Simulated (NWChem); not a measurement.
```
     SMILES  formula  geometry optimised at
-  --------  -------  ---------------------
A       N#P       PN          PBE0/def2-SVP
B  C1OCOCO1   C3H6O3          PBE0/def2-SVP
C  n1cncnc1   C3H3N3          PBE0/def2-SVP
D    CC(F)F   C2H4F2          PBE0/def2-SVP
```

Q: Rank by dipole moment, lowest first, as NWChem gives it at B3LYP/def2-TZVPD. Flexible species stand in one conformer each, which need not be the lowest.

A: C (0.00 D), B (1.89 D), D (2.19 D), A (2.90 D)
